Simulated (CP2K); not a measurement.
# Ga2N2H6 (SMILES [NH2][GaH][NH][GaH2]) at PM3

What is the energy difference between two shapes of Ga2N2H6 at PM3? 

Program for the calculation: CP2K 2026.2.

3 further runs of the same task are left out: 3 set aside as unsound or not needed.

### 1 The molecule

The species is Ga2N2H6 (10 atoms), meant as a singlet with charge 0. As SMILES, `[NH2][GaH][NH][GaH2]`. The shape comes from GFN2-xTB, which is rough for such elements, and wasn't checked as a minimum. This is one conformer, not always the lowest.

Bond lengths: N1–Ga2 1.807 Å, Ga2–N3 1.858 Å, N3–Ga4 1.832 Å, N1–H5 1.014 Å, N1–H6 1.012 Å, Ga2–H7 1.542 Å, N3–H8 1.021 Å, Ga4–H9 1.555 Å, Ga4–H10 1.561 Å. Some angles: N1–Ga2–N3 119.8°, Ga2–N3–Ga4 135.0°, N1–Ga2–H7 123.1°, N3–Ga2–H7 117.1°, Ga2–N1–H5 121.8°, Ga2–N1–H6 126.4°, Ga2–N3–H8 111.3°, Ga4–N3–H8 113.8°, N3–Ga4–H9 121.2°, N3–Ga4–H10 117.0°.

### 2 Energy and gradient at PM3

File molecule.xyz:

```xyz
10

N     -1.588560     0.540760    -1.273480
Ga    -0.305230    -0.720780    -1.109680
N      0.913190    -0.622320     0.289790
Ga     1.130510     0.471940     1.742950
H     -1.753920     1.232060    -0.550020
H     -2.378410     0.516130    -1.906200
H     -0.122720    -1.872590    -2.119110
H      1.621430    -1.354070     0.216260
H      0.136970     1.632040     2.033370
H      2.346760     0.176830     2.676120
```

File gas.inp:

```
&FORCE_EVAL
    METHOD Quickstep
    &DFT
        CHARGE 0
        MULTIPLICITY 1
        &QS
            METHOD PM3
            EPS_DEFAULT 1.0E-10
            &SE
                &COULOMB
                    CUTOFF [angstrom] 50
                    RC_RANGE [angstrom] 0
                &END
                &EXCHANGE
                    CUTOFF [angstrom] 50
                    RC_RANGE [angstrom] 0
                &END
            &END
        &END
        &POISSON
            PERIODIC NONE
            POISSON_SOLVER ANALYTIC
        &END
        &SCF
            SCF_GUESS ATOMIC
            EPS_SCF 1.0E-07
            MAX_SCF 150
            ADDED_MOS 2
            &DIAGONALIZATION
                ALGORITHM STANDARD
            &END
            &MIXING
                METHOD DIRECT_P_MIXING
                ALPHA 0.4
            &END
        &END
        &PRINT
            &MOMENTS
                PERIODIC F
                REFERENCE COM
                MAX_MOMENT 1
            &END
            &MO ON
                ENERGIES T
                OCCUPATION_NUMBERS T
                NDIGITS 6
                &EACH
                    QS_SCF 0
                &END
                ADD_LAST NUMERIC
            &END
            &HIRSHFELD OFF
            &END
        &END
    &END
    &SUBSYS
        &CELL
            ABC [angstrom] 14.7 13.5 14.8
            PERIODIC NONE
        &END
        &TOPOLOGY
            COORD_FILE_NAME molecule.xyz
            COORD_FILE_FORMAT XYZ
            &CENTER_COORDINATES
            &END
        &END
    &END
    &PRINT
        &FORCES ON
        &END
    &END
&END
&GLOBAL
    PROJECT gas
    RUN_TYPE ENERGY_FORCE
    PRINT_LEVEL MEDIUM
&END
```

Run with:

```sh
OMP_NUM_THREADS=1 cp2k.psmp -i gas.inp -o gas.out
```

What it wrote (excerpt; [...] marks lines left out):

```text
CP2K| version string:                                       CP2K version 2026.2
[...]
 GLOBAL| Method name                                                        CP2K
[...]
 GLOBAL| Run type                                                   ENERGY_FORCE
[...]
                             - Atoms:                                         10
[...]
                             - Spherical basis functions:                     22
[...]
 Number of electrons:                                                         22
[...]
     1 P_Mix/Diag. 0.40E+00    0.0     0.68318386       -15.0510552689 -1.51E+01
[...]
    35 DIIS/Diag.  0.66E-07    0.0     0.00000009       -19.5937830925 -9.24E-14
  *** SCF run converged in    35 steps ***
  Core-core repulsion energy [eV]:                           1037.34419378164580
  Core Hamiltonian energy [eV]:                              -788.87372895445776
  Two-electron integral energy [eV]:                        -1563.28883551759805
  Electronic energy [eV]:                                   -1570.51814671325656
  Total energy [eV]:                                         -533.17395293161098
  Atomic reference energy [eV]:                               537.35197644718244
  Heat of formation [kcal/mol]:                                96.34751875723143
[...]
 SE_DIPOLE| Moment [Debye]          1.69467533       0.42703922       1.90244443
 SE_DIPOLE| Derivative [a.u.]       0.00000000       0.00000000       0.00000000
 ENERGY| Total FORCE_EVAL ( QS ) energy [hartree]            -19.593783092481338
 FORCES| Atomic forces [hartree/bohr]
 FORCES|   Atom     x               y               z               |f|
 FORCES|      1 -1.16666310E-03 -1.53598836E-03  1.10225715E-02   1.11900601E-02
 FORCES|      2  3.81024558E-04  3.03760973E-02  3.40097366E-02   4.56016957E-02
 FORCES|      3 -2.98887312E-03  4.49296685E-03  6.45950822E-04   5.43482899E-03
 FORCES|      4 -4.31983916E-03 -2.94100842E-02 -3.77718017E-02   4.80658201E-02
 FORCES|      5  3.03908236E-03 -1.06387402E-02 -1.45751602E-02   1.82990193E-02
 FORCES|      6  1.50750363E-02 -7.08075722E-04  9.40033865E-03   1.77798892E-02
 FORCES|      7  3.17807685E-03 -1.93373333E-02 -1.85512895E-02   2.69848657E-02
 FORCES|      8 -1.44818511E-02  1.52397471E-02  1.10444961E-03   2.10521664E-02
 FORCES|      9 -1.30326834E-02  1.49909685E-02  3.43817817E-03   2.01593909E-02
 FORCES|     10  1.43166897E-02 -3.46955799E-03  1.12770260E-02   1.85520013E-02
 FORCES| Sum    -3.64291930E-16  3.29597460E-17  3.45209972E-16
 FORCES| Total atomic force                                       5.02956141E-16
[...]
```

It took 0.48 s on 1 thread of Arm Neoverse N1, shared host; peak memory 0.13 GiB.

### 3 The distorted shape

File molecule.xyz:

```xyz
10

N     -1.613957     0.540312    -1.235161
Ga    -0.268521    -0.591167    -1.102084
N      0.799514    -0.659848     0.280557
Ga     1.182801     0.427499     1.770043
H     -1.849067     1.293399    -0.430411
H     -2.390449     0.437181    -2.039935
H     -0.245305    -1.767708    -1.945760
H      1.723457    -1.427407     0.236363
H      0.041615     1.682776     2.076881
H      2.304273     0.116795     2.634291
```

File job.inp:

```
&GLOBAL
 PROJECT_NAME job
 RUN_TYPE ENERGY_FORCE
 PRINT_LEVEL MEDIUM
&END
&FORCE_EVAL
 METHOD QS
 &DFT
  &QS
   METHOD PM3
   EPS_DEFAULT 1.0E-10
   &SE
    &COULOMB
     CUTOFF [angstrom] 50
     RC_RANGE [angstrom] 0
    &END
    &EXCHANGE
     CUTOFF [angstrom] 50
     RC_RANGE [angstrom] 0
    &END
   &END
  &END
  &POISSON
   PERIODIC NONE
   POISSON_SOLVER ANALYTIC
  &END
  &SCF
   SCF_GUESS ATOMIC
   EPS_SCF 1.0E-07
   MAX_SCF 150
   ADDED_MOS 2
   &DIAGONALIZATION
    ALGORITHM STANDARD
   &END
   &MIXING
    METHOD DIRECT_P_MIXING
    ALPHA 0.4
   &END
  &END
  &PRINT
   &MOMENTS
    PERIODIC F
    REFERENCE COM
    MAX_MOMENT 1
   &END
   &MO ON
    ENERGIES T
    OCCUPATION_NUMBERS T
    NDIGITS 6
    &EACH
     QS_SCF 0
    &END
    ADD_LAST NUMERIC
   &END
   &HIRSHFELD OFF
   &END
  &END
 &END
 &SUBSYS
  &CELL
   ABC 14.7 13.5 14.7
   PERIODIC NONE
  &END
  &TOPOLOGY
   COORD_FILE_NAME molecule.xyz
   COORD_FILE_FORMAT XYZ
   &CENTER_COORDINATES
   &END
  &END
 &END
 &PRINT
  &FORCES ON
  &END
 &END
&END
```

Run with:

```sh
OMP_NUM_THREADS=1 cp2k.psmp -i job.inp > job.out 2>&1
```

What it wrote (excerpt; [...] marks lines left out):

```text
CP2K| version string:                                       CP2K version 2026.2
[...]
 GLOBAL| Method name                                                        CP2K
[...]
 GLOBAL| Run type                                                   ENERGY_FORCE
[...]
                             - Atoms:                                         10
[...]
                             - Spherical basis functions:                     22
[...]
 Number of electrons:                                                         22
[...]
     1 P_Mix/Diag. 0.40E+00    0.0     0.64246522       -15.1486310569 -1.51E+01
[...]
    28 DIIS/Diag.  0.89E-07    0.0     0.00000009       -19.5217869526 -8.88E-14
  *** SCF run converged in    28 steps ***
  Core-core repulsion energy [eV]:                           1032.00931658446279
  Core Hamiltonian energy [eV]:                              -789.34235698397572
  Two-electron integral energy [eV]:                        -1547.76359586775061
  Electronic energy [eV]:                                   -1563.22415491785114
  Total energy [eV]:                                         -531.21483833338823
  Atomic reference energy [eV]:                               537.35197644718244
  Heat of formation [kcal/mol]:                               141.52577823718320
[...]
 SE_DIPOLE| Moment [Debye]          1.15959584       0.12588148       1.71835365
 SE_DIPOLE| Derivative [a.u.]       0.00000000       0.00000000       0.00000000
 ENERGY| Total FORCE_EVAL ( QS ) energy [hartree]            -19.521786952610285
[...]
```

It took 0.46 s on 1 thread of Arm Neoverse N1, shared host; peak memory 0.13 GiB.

### 4 What came out

At PM3:

| quantity | value |
| --- | --- |
| first shape: total energy | -19.59378 Eh |
| first shape: dipole moment | 2.58 D |
| first shape: HOMO energy | -9.95 eV |
| first shape: LUMO energy | -3.30 eV |
| first shape: HOMO–LUMO gap | 6.65 eV |
| first shape: heat of formation at this unrelaxed shape | 96.3 kcal/mol |
| first shape: largest force on an atom | 2.472 eV/Å |
| distorted shape: total energy | -19.52179 Eh |
| distorted shape: dipole moment | 2.08 D |
| distorted shape: HOMO energy | -9.82 eV |
| distorted shape: LUMO energy | -3.22 eV |
| distorted shape: HOMO–LUMO gap | 6.60 eV |
| distorted shape: heat of formation at this unrelaxed shape | 141.5 kcal/mol |
| distorted shape: largest force on an atom | 6.090 eV/Å |
| energy change with the atoms displaced | 1.959 eV |

**Reading.** With the atoms displaced the energy rises by 1.96 eV (189 kJ/mol). The first shape isn't relaxed at this level, so the change isn't measured from a minimum. The largest force (first shape) is 2.47 eV/Å: the shape isn't a stationary point for this species at this level.
